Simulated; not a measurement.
# TiCl2: a scan of the volume

The task, for TiCl2: follow energy and moments against volume.

Program: an electronic-structure code. Level of theory: DFT PBE+U, scalar-relativistic, plane waves, PAW. These are calculated values, not measurements.

9 further runs of the same task are left out: 9 that didn't finish.

### Step 1. Starting point

Symmetry: P4_2/mnm, No. 136, tetragonal system. Conventional cell: a = 6.086 Å, b = 6.086 Å, c = 4.018 Å, α = 90.00°, β = 90.00°, γ = 90.00°. Ti (site symmetry mmm) has 6 Cl at 2.62 Å as nearest neighbours. Around Cl (site symmetry m2m) lie 3 Ti at 2.62 Å.

As a file:

```xyz
6
Lattice="6.0857 0.0000 0.0000 0.0000 6.0857 0.0000 0.0000 0.0000 4.0178" Properties=species:S:1:pos:R:3 pbc="T T T"
Ti    0.0000    0.0000    0.0000
Ti    3.0429    3.0429    2.0089
Cl    1.8508    1.8508    0.0000
Cl    4.2349    4.2349    0.0000
Cl    4.8937    1.1920    2.0089
Cl    1.1920    4.8937    2.0089
```

This cell was relaxed beforehand with the same method: volume 24.80 Å³/atom, gap on the mesh 3.44 eV, site moments up to 1.6 μB.

This is a hypothetical structure, made by putting the elements on a prototype's sites.

### Step 2. V/V0 = 0.8, start: ferromagnetic

Contents of input.yaml:

```yaml
crystal:
  lattice:
    - [5.6494677834, 0.0, 0.0]
    - [0.0, 5.6494677834, 0.0]
    - [0.0, 0.0, 3.7297670254]
  atoms:
    - { symbol: Ti, position: [0.0, 0.0, 0.0], spin: 1.0 }
    - { symbol: Ti, position: [0.5, 0.5, 0.5], spin: 1.0 }
    - { symbol: Cl, position: [0.3041285668, 0.3041285668, 0.0] }
    - { symbol: Cl, position: [0.6958714332, 0.6958714332, 0.0] }
    - { symbol: Cl, position: [0.8041285668, 0.1958714332, 0.5] }
    - { symbol: Cl, position: [0.1958714332, 0.8041285668, 0.5] }
basis:
  ecutwfc: 420
kpoints:
  mp_grid: { grid: [4, 4, 6] }
hamiltonian:
  xc: pbe
  hubbard: { sites: [{ species: Ti, l: d, u_eff: 4.0 }] }
scf:
  occupations: { method: gaussian, width: 0.02 }
output:
  forces: true
  stress: true
  eigenvalues: true
  populations: true
magnetization:
  spin_polarized: true
```

Launch:

```console
dft run input.yaml --threads 1 --pin off --max-ram 2560MiB --backend cpu --events-out ev --progress --plain --runs-dir out
```

The program printed:

```text
Warning: RAYON_NUM_THREADS=1 ignored (pool sized by the plan → 1); use --threads N
Ti: projections on atomic orbitals take those of the free atom [Ne] 3s2 3p6 3d2 4s2, of charge +0.00 (hamiltonian.pseudopotentials.projection_atoms); the dataset's partial waves leave at most 4.1e-7 of an orbital's norm unspanned inside its sphere
Cl: projections on atomic orbitals take those of the free atom [Ne] 3s2 3p5, of charge +0.00 (hamiltonian.pseudopotentials.projection_atoms); the dataset's partial waves leave at most 2.1e-7 of an orbital's norm unspanned inside its sphere
Engine: dft, x86_64-unknown-linux-gnu
Pseudopotentials: kind: paw
Pseudopotential: Ti, paw, valence charge 12, recommended cutoff 420 eV (normal), Ti.paw
Pseudopotential: Cl, paw, valence charge 7, recommended cutoff 420 eV (normal), Cl.paw
Functional definition: PBE
  parameter kappa = 0.804
  parameter beta = 0.06672455060314922
  exchange = pbe_x(kappa = kappa, mu = beta*pi^2/3)
  correlation = pbe_c(beta = beta)
Crystal: 6 atoms, lattice volume = 119.041 Å³
Basis set: ecut = 420 eV, 2337 PW (Γ), exchange–correlation on 80×80×50 points (8 copies of the dense FFT grid, shifted against one another)
Bands: 33, of which v1, the nominal top of the filled ones, is band 26 counted from 1 (25 counted from 0)
Symmetry: 16 space group operations
Space group: P42/mnm (ITA 136), of the structure as read, at distance tolerance 4.9e-5 Å
Magnetic group: BNS 136.495 (UNI 1155), of the structure as read, at distance tolerance 4.9e-5 Å
k-points: 24 of 96
Non-local potential: Ti, projectors of the file, l = 0: 3, l = 1: 2, l = 2: 3, l = 3: 1
Non-local potential: Cl, projectors of the file, l = 0: 2, l = 1: 2, l = 2: 2
PAW form: soft (Blöchl's): semilocal exchange-correlation on the pseudo side does not see the compensation charge
PAW one-centre angular grid: Ti, 590 points (default); XC on 64 Gauss nodes
PAW one-centre angular grid: Cl, 110 points (default); XC on 64 Gauss nodes
Initial density: superposition of atomic densities (chi_scale 0.1, normalization cell, long waves kept (reshape's long-wave potential 0.00 eV rms))
Starting moments: Σ|m| = 2 μB on 2 of 6 sites
Initial wavefunctions: pseudopotential atomic-orbital guess
Functional: x = pbe(κ = 0.804, μ = 0.2195149727645171), c = pbe(β = 0.06672455060314922)
SCF iter   1: F=—  HF=-9322.083958 eV  |F-HF|=—  |Δ(HF+E_count)|=         —  Δρ=9.23e-2 (↑9.23e-2 ↓2.64e-2)  dr2=2.31e1  dr2_m=1.66e0  M=4.000 μB ∫|m|=4.577 μB  β_m=1.00  ethr=3.10e-3  ⟨swp⟩=7.1  Hψ=6923  notcnv=0
preconditioner: auto → Resta (q_TF=auto, 2.377 Å⁻¹)  ε∞=8.9  [insulator: Δε(μ)=0.037 eV  Ē_g=7.259 eV  σ=0.020 eV  W_gap=0.75  n_scr=30 (ndim 8)  ℏωp=20.4 eV  f_vac=0.000  D(μ)=3.62/eV (n_scr^D=30)  ε∞_Penn≈8.9]
spin=Collinear: Resta preconditioning applied to the charge; magnetization (m = ρ↑ − ρ↓) channel mixes plain (no charge-response kernel on spin).
SCF iter   2: F=—  HF=-9319.666141 eV  |F-HF|=—  |Δ(HF+E_count)|=    2.42e0  Δρ=2.63e-2 (↑2.63e-2 ↓2.16e-2)  dr2=3.81e0  dr2_m=7.22e-2  M=4.000 μB ∫|m|=4.490 μB  β_m=1.00  ethr=3.10e-3  ⟨swp⟩=3.1  Hψ=3748  notcnv=0  defer=73
preconditioner: auto → Kerker (q_TF=auto, 2.377 Å⁻¹)  [metal: Δε(μ)=0.016 eV  Ē_g=9.090 eV  σ=0.020 eV  W_gap=0.41  n_scr=30 (ndim 8)  ℏωp=20.4 eV  f_vac=0.000  D(μ)=1.91/eV (n_scr^D=10)]
spin=Collinear: Kerker preconditioning applied to the charge; magnetization (m = ρ↑ − ρ↓) channel mixes plain (no charge-response kernel on spin).
SCF iter   3: F=—  HF=-9319.910689 eV  |F-HF|=—  |Δ(HF+E_count)|=   2.45e-1  Δρ=1.78e-2 (↑1.78e-2 ↓9.93e-3)  dr2=7.95e-1  dr2_m=5.07e-2  M=4.000 μB ∫|m|=4.314 μB  β_m=0.30  ethr=3.10e-3  ⟨swp⟩=3.9  Hψ=3197  notcnv=0  defer=75
SCF iter   4: F=—  HF=-9320.542739 eV  |F-HF|=—  |Δ(HF+E_count)|=   6.32e-1  Δρ=1.53e-2 (↑1.53e-2 ↓8.86e-3)  dr2=4.76e-1  dr2_m=6.52e-2  M=4.000 μB ∫|m|=4.203 μB  β_m=0.30  ethr=1.53e-3  ⟨swp⟩=3.9  Hψ=3443  notcnv=0  defer=71
SCF iter   5: F=—  HF=-9320.878024 eV  |F-HF|=—  |Δ(HF+E_count)|=   3.35e-1  Δρ=7.29e-3 (↑7.29e-3 ↓4.71e-3)  dr2=5.67e-2  dr2_m=2.92e-2  M=4.000 μB ∫|m|=4.210 μB  β_m=1.00  ethr=9.16e-4  ⟨swp⟩=2.9  Hψ=2641  notcnv=0  defer=74
SCF iter   6: F=—  HF=-9321.183074 eV  |F-HF|=—  |Δ(HF+E_count)|=   3.05e-1  Δρ=3.67e-3 (↑3.67e-3 ↓2.48e-3)  dr2=2.82e-2  dr2_m=1.99e-3  M=4.000 μB ∫|m|=4.198 μB  β_m=1.00  ethr=1.09e-4  ⟨swp⟩=3.2  Hψ=3438  notcnv=0  defer=74
SCF iter   7: F=—  HF=-9321.336757 eV  |F-HF|=—  |Δ(HF+E_count)|=   1.54e-1  Δρ=1.16e-3 (↑1.11e-3 ↓1.16e-3)  dr2=6.36e-3  dr2_m=2.04e-4  M=4.000 μB ∫|m|=4.178 μB  β_m=0.30  ethr=5.43e-5  ⟨swp⟩=3.2  Hψ=3288  notcnv=0  defer=76
SCF iter   8: F=—  HF=-9321.423522 eV  |F-HF|=—  |Δ(HF+E_count)|=   8.68e-2  Δρ=8.44e-4 (↑8.44e-4 ↓6.96e-4)  dr2=9.29e-4  dr2_m=3.62e-4  M=4.000 μB ∫|m|=4.166 μB  β_m=0.30  ethr=1.22e-5  ⟨swp⟩=3.0  Hψ=3302  notcnv=0  defer=76
Mixer restart at iter 8: flushing history
spin-set hold released at iteration 8 (site moments contracting): the magnetisation degrees of freedom join the quasi-Newton model from the next iteration; the mixer history was flushed
SCF iter   9: F=—  HF=-9321.470419 eV  |F-HF|=—  |Δ(HF+E_count)|=   4.69e-2  Δρ=8.75e-4 (↑8.75e-4 ↓5.10e-4)  dr2=5.83e-4  dr2_m=3.77e-4  M=4.000 μB ∫|m|=4.160 μB  β_m=0.65  ethr=1.79e-6  ⟨swp⟩=2.5  Hψ=2984  notcnv=0  defer=75
SCF iter  10: F=—  HF=-9321.529210 eV  |F-HF|=—  |Δ(HF+E_count)|=   5.88e-2  Δρ=1.03e-3 (↑1.03e-3 ↓1.09e-4)  dr2=5.89e-4  dr2_m=2.86e-4  M=4.000 μB ∫|m|=4.140 μB  β_m=0.82  ethr=1.12e-6  ⟨swp⟩=3.1  Hψ=3529  notcnv=0  defer=75
SCF iter  11: F=—  HF=-9321.531567 eV  |F-HF|=—  |Δ(HF+E_count)|=   2.36e-3  Δρ=5.75e-4 (↑5.75e-4 ↓1.13e-4)  dr2=2.26e-4  dr2_m=8.71e-5  M=4.000 μB ∫|m|=4.136 μB  β_m=0.91  ethr=1.12e-6  ⟨swp⟩=2.4  Hψ=3213  notcnv=0  defer=75
SCF iter  12: F=—  HF=-9321.532464 eV  |F-HF|=—  |Δ(HF+E_count)|=   8.97e-4  Δρ=1.05e-4 (↑1.05e-4 ↓5.12e-5)  dr2=1.27e-5  dr2_m=3.41e-6  M=4.000 μB ∫|m|=4.133 μB  β_m=0.96  ethr=4.34e-7  ⟨swp⟩=2.8  Hψ=3209  notcnv=0  defer=75
SCF iter  13: F=—  HF=-9321.532484 eV  |F-HF|=—  |Δ(HF+E_count)|=   1.96e-5  Δρ=2.49e-5 (↑2.49e-5 ↓1.59e-5)  dr2=1.64e-6  dr2_m=1.98e-7  M=4.000 μB ∫|m|=4.133 μB  β_m=0.98  ethr=2.44e-8  ⟨swp⟩=2.4  Hψ=2787  notcnv=0  defer=76
iter 14 met the thresholds in force, and the SCF goes on: an eigenvalue changes by 0.13 meV, over its tolerance of 0.06 meV (output.eigenvalues, Limitations)
SCF iter  14: F=-9321.532485 eV  HF=-9321.532485 eV  |F-HF|=6.71e-8  |Δ(HF+E_count)|=   9.42e-7  Δρ=4.63e-6 (↑4.63e-6 ↓3.93e-6)  dr2=9.89e-8  dr2_m=2.56e-9  M=4.000 μB ∫|m|=4.134 μB  β_m=0.99  ethr=1.92e-10  ⟨swp⟩=10.0  Hψ=8260  notcnv=0
iter 15 met the thresholds in force, and the SCF goes on: an eigenvalue changes by 0.08 meV, over its tolerance of 0.06 meV (output.eigenvalues, Limitations)
SCF iter  15: F=-9321.532485 eV  HF=-9321.532485 eV  |F-HF|=3.26e-9  |Δ(HF+E_count)|=   8.91e-8  Δρ=1.14e-6 (↑1.14e-6 ↓1.05e-6)  dr2=1.05e-8  dr2_m=1.38e-10  M=4.000 μB ∫|m|=4.134 μB  β_m=1.00  ethr=1.90e-10  ⟨swp⟩=2.1  Hψ=5048  notcnv=0
Mixer restart at iter 15: flushing history
SCF iter  16: F=-9321.532485 eV  HF=-9321.532485 eV  |F-HF|=3.28e-9  |Δ(HF+E_count)|=   7.06e-9  Δρ=9.70e-7 (↑9.70e-7 ↓5.60e-7)  dr2=4.07e-9  dr2_m=9.32e-11  M=4.000 μB ∫|m|=4.134 μB  ethr=2.02e-11  ⟨swp⟩=2.1  Hψ=4944  notcnv=0
SCF 1 converged in 16 iterations: F = -9321.532485 eV  dr2 = 4.07e-9
Symmetry: 8 space group operations
Initial density: read from a saved state, or passed on in memory by an earlier SCF of this step, an earlier step, the calling program or the single point that the run made first
Starting moments: Σ|m| = 2 μB on 2 of 6 sites; this step starts from the density that it was given
Initial wavefunctions: those read from a saved state, or passed on in memory by an earlier step or the calling program
iter 1 solved again at ethr=7.82e-12 eV; its pass at ethr=1.92e-6 eV (dr2=4.06e-9 eV) is discarded
SCF iter   1: F=—  HF=-9321.532485 eV  |F-HF|=—  |Δ(HF+E_count)|=         —  Δρ=9.70e-7 (↑9.70e-7 ↓5.62e-7)  dr2=4.07e-9  dr2_m=9.20e-11  M=4.000 μB ∫|m|=4.134 μB  ethr=7.82e-12  ⟨swp⟩=1.0  Hψ=8361  notcnv=0
preconditioner: auto → Resta (q_TF=auto, 2.377 Å⁻¹)  ε∞=4.6  [insulator: Δε(μ)=2.774 eV  Ē_g=10.823 eV  σ=0.020 eV  W_gap=1.00  n_scr=30 (ndim 8)  ℏωp=20.4 eV  f_vac=0.026  D(μ)=0.00/eV (n_scr^D=0)  ε∞_Penn≈4.6]
spin=Collinear: Resta preconditioning applied to the charge; magnetization (m = ρ↑ − ρ↓) channel mixes plain (no charge-response kernel on spin).
SCF iter   2: F=—  HF=-9321.531389 eV  |F-HF|=—  |Δ(HF+E_count)|=   1.10e-3  Δρ=6.44e-4 (↑6.44e-4 ↓5.77e-4)  dr2=2.24e-3  dr2_m=2.39e-5  M=4.000 μB ∫|m|=4.134 μB  ethr=1.92e-6  ⟨swp⟩=1.0  Hψ=7672  notcnv=0
SCF iter   3: F=—  HF=-9321.531494 eV  |F-HF|=—  |Δ(HF+E_count)|=   1.05e-4  Δρ=1.18e-4 (↑1.18e-4 ↓1.06e-4)  dr2=2.35e-5  dr2_m=2.60e-6  M=4.000 μB ∫|m|=4.134 μB  ethr=1.92e-6  ⟨swp⟩=1.0  Hψ=4841  notcnv=0
SCF iter   4: F=—  HF=-9321.532484 eV  |F-HF|=—  |Δ(HF+E_count)|=   9.90e-4  Δρ=2.00e-5 (↑2.00e-5 ↓3.78e-6)  dr2=4.82e-7  dr2_m=9.73e-8  M=4.000 μB ∫|m|=4.134 μB  ethr=9.41e-8  ⟨swp⟩=1.0  Hψ=3691  notcnv=0
an SCF along what the orbitals of the run's state read of its open shells (or to have them read: on a GPU, or by another smearing), with 8 of the crystal's symmetry operations given up, reached no lower state that the run goes on to. This is no proof of a minimum
k-points: 36 of 96
iter 1 solved again at ethr=7.82e-12 eV; its pass at ethr=1.92e-6 eV (dr2=4.06e-9 eV) is discarded
SCF iter   1: F=—  HF=-9321.532485 eV  |F-HF|=—  |Δ(HF+E_count)|=         —  Δρ=9.70e-7 (↑9.70e-7 ↓5.62e-7)  dr2=4.07e-9  dr2_m=9.20e-11  M=4.000 μB ∫|m|=4.134 μB  ethr=7.82e-12  ⟨swp⟩=1.0  Hψ=12537  notcnv=0
spin=Collinear: Resta preconditioning applied to the charge; magnetization (m = ρ↑ − ρ↓) channel mixes plain (no charge-response kernel on spin).
SCF iter   2: F=—  HF=-9321.530656 eV  |F-HF|=—  |Δ(HF+E_count)|=   1.83e-3  Δρ=5.51e-4 (↑5.51e-4 ↓5.15e-4)  dr2=5.91e-4  dr2_m=2.22e-5  M=4.000 μB ∫|m|=4.133 μB  ethr=1.92e-6  ⟨swp⟩=1.0  Hψ=11460  notcnv=0
SCF iter   3: F=—  HF=-9321.532471 eV  |F-HF|=—  |Δ(HF+E_count)|=   1.82e-3  Δρ=4.08e-5 (↑4.08e-5 ↓2.07e-5)  dr2=2.93e-6  dr2_m=3.16e-7  M=4.000 μB ∫|m|=4.134 μB  ethr=1.92e-6  ⟨swp⟩=1.0  Hψ=5783  notcnv=0
SCF iter   4: F=-9321.532485 eV  HF=-9321.532485 eV  |F-HF|=1.18e-9  |Δ(HF+E_count)|=   1.37e-5  Δρ=9.56e-7 (↑9.56e-7 ↓3.74e-7)  dr2=8.65e-10  dr2_m=2.43e-10  M=4.000 μB ∫|m|=4.134 μB  ethr=1.92e-10  ⟨swp⟩=1.5  Hψ=5158  notcnv=0
SCF 2 converged in 4 iterations: F = -9321.532485 eV  dr2 = 8.65e-10
an SCF along what the orbitals of the run's state read of its open shells (or to have them read: on a GPU, or by another smearing), with 8 of the crystal's symmetry operations given up (36 k-points in place of 24), reached no lower state that the run goes on to. This is no proof of a minimum
SCF converged after 16 iterations
an eigenvalue changed by more than its tolerance at an iteration that met the thresholds in force, so the SCF went on 2 times, its first undamped step at iteration 15: the last check found none over its tolerance
Magnetization: 4.0000 μB (28.0000 up, 24.0000 down)
Absolute magnetization: 4.1262 μB (∫|ρ↑−ρ↓|, with the PAW one-centre terms)
Spin contamination: 0.0102 ħ² per cell (⟨S²⟩ above its minimum at these occupations)
Per-site moments (μB) at R_I (Å): [(1.4977088936984726, 1.002313782964782), (1.4977088936984717, 1.002313782964782), (0.007242521294921721, 1.002313782964782), (0.007242521294921717, 1.002313782964782), (0.007242521294921578, 1.002313782964782), (0.007242521294921476, 1.002313782964782)]
Free energy (F): -9321.532485 eV
Harris-Foulkes:  -9321.532485 eV  (|F-HF|=3.28e-9)
Internal energy: -9321.532485 eV  (E = F + TS)
E sigma→0 (E₀):  -9321.532485 eV
Fermi energy:    9.024631 eV
--- Per-component energies (eV) ---
  E_band       = -448.227246
  E_kinetic    = 1205.145903
  E_local      = -3237.893621  (includes V_loc(G=0)·N_el)
  E_nonlocal   = 140.733443
  E_hartree    = 1261.628176
  E_xc         = -627.716172
  E_vxc        = -737.705003  (∫ρ·V_xc dr)
  E_hubbard    = 2.862203  (on-site DFT+U / exact-exchange correction)
  E_vhub       = -5.095033  (the Hubbard potential's part of the band-sum identity)
  E_paw        = -4738.415003  (= ΣΔE_a)
  E_vpaw       = -336.666979  (= ΣTr[D̂ρ^β])
  E_aug_tail   = 0.000601  (compensation charges beyond the density's cutoff)
  E_ewald      = -3327.878015
  E_smearing   = -0.000000  (= −TS)
  E_closure    = 0.000000  (closes the sum)
  Σ components = -9321.532485   (vs F -9321.532485, Δ=0.00e0)
--- Forces (eV/Å), atoms counted from 1 ---
  atom   1  Ti     0.00000000    -0.00000000     0.00000000
  atom   2  Ti     0.00000000     0.00000000     0.00000000
  atom   3  Cl    -0.27682112    -0.27682112     0.00000000
  atom   4  Cl     0.27682112     0.27682112     0.00000000
  atom   5  Cl    -0.27682112     0.27682112     0.00000000
  atom   6  Cl     0.27682112    -0.27682112     0.00000000
  max |Σ_I F_I| component: 1.67e-16 eV/Å
--- Stress (GPa, compression-positive) ---
       13.804028       0.000000       0.000000
        0.000000      13.804028       0.000000
        0.000000       0.000000      17.249996
  P = ⅓ Tr σ = 14.9527 GPa (149.527 kbar)
--- Band table (eV; the first three rows and the last of 48) ---
  k-point 0 ↑: bands = ["-49.0148", "-49.0136", "-25.4709", "-25.4709", "-25.4361", "-25.4361", "-25.1994", "-25.1955", "-9.1717", "-8.0251", "-8.0251", "-8.0210", "0.3881", "2.2512", "2.2717", "2.9680", "2.9680", "3.2045", "3.2061", "3.2061", "4.6394", "5.0713", "5.0713", "5.3739", "6.2240", "6.3217", "6.7411", "6.7411", "10.4790", "10.8979", "11.6851", "11.8506", "12.3323"]
  k-point 1 ↑: bands = ["-49.0141", "-49.0132", "-25.4695", "-25.4695", "-25.4341", "-25.4341", "-25.2121", "-25.2089", "-9.0356", "-8.0165", "-8.0102", "-8.0102", "0.6256", "2.3280", "2.4546", "2.6596", "2.6596", "2.6964", "3.4251", "3.4251", "3.8793", "4.6838", "4.6838", "5.1657", "6.5181", "6.7560", "7.0456", "7.0456", "10.4115", "10.9792", "11.5625", "11.9380", "11.9380"]
  k-point 2 ↑: bands = ["-49.0129", "-49.0124", "-25.4667", "-25.4667", "-25.4300", "-25.4300", "-25.2375", "-25.2358", "-8.6920", "-8.0747", "-7.9825", "-7.9825", "1.2361", "2.0564", "2.3515", "2.3679", "2.3679", "2.7230", "2.9770", "3.5515", "3.5515", "4.0994", "4.0994", "4.5647", "6.8663", "7.2251", "7.4692", "7.4692", "10.4383", "11.0860", "11.2105", "11.6181", "12.0215"]
  k-point 23 ↓: bands = ["-47.4681", "-47.4681", "-24.1588", "-24.1588", "-23.9859", "-23.9859", "-23.3763", "-23.3763", "-8.1938", "-8.1938", "-7.9990", "-7.9990", "1.3745", "1.3745", "2.0339", "2.0339", "3.3734", "3.3734", "3.6967", "3.6967", "4.4808", "4.4808", "4.8212", "4.8212", "11.3122", "11.3122", "12.0911", "12.0911", "12.4074", "12.4074", "12.9525", "12.9525", "13.0024"]
Occupation matrices written to <dir>
--- Löwdin populations: 6 sites ---
  site symbol       q [e]    m [muB]
     0     Ti     11.1422     1.9805
     1     Ti     11.1422     1.9805
     2     Cl      7.3763    -0.0125
     3     Cl      7.3763    -0.0125
     4     Cl      7.3763    -0.0125
     5     Cl      7.3763    -0.0125
  spilling = 0.004042 (of n_electrons = 52.000000)
```

Wall time 3.1 min (1 thread of Intel Xeon at 2.50GHz (Skylake/Cascade Lake), shared host); peak memory 0.95 GiB.

Read-out: -1553.5887 eV/atom at zero smearing, pressure 14.95 GPa, largest force 0.391 eV/Å and a gap of 2.77 eV on the mesh. Site moments in spheres: Ti +1.50 (×2) μB; cell moment 4.00 μB.

(Continued in part 2 of 4.)
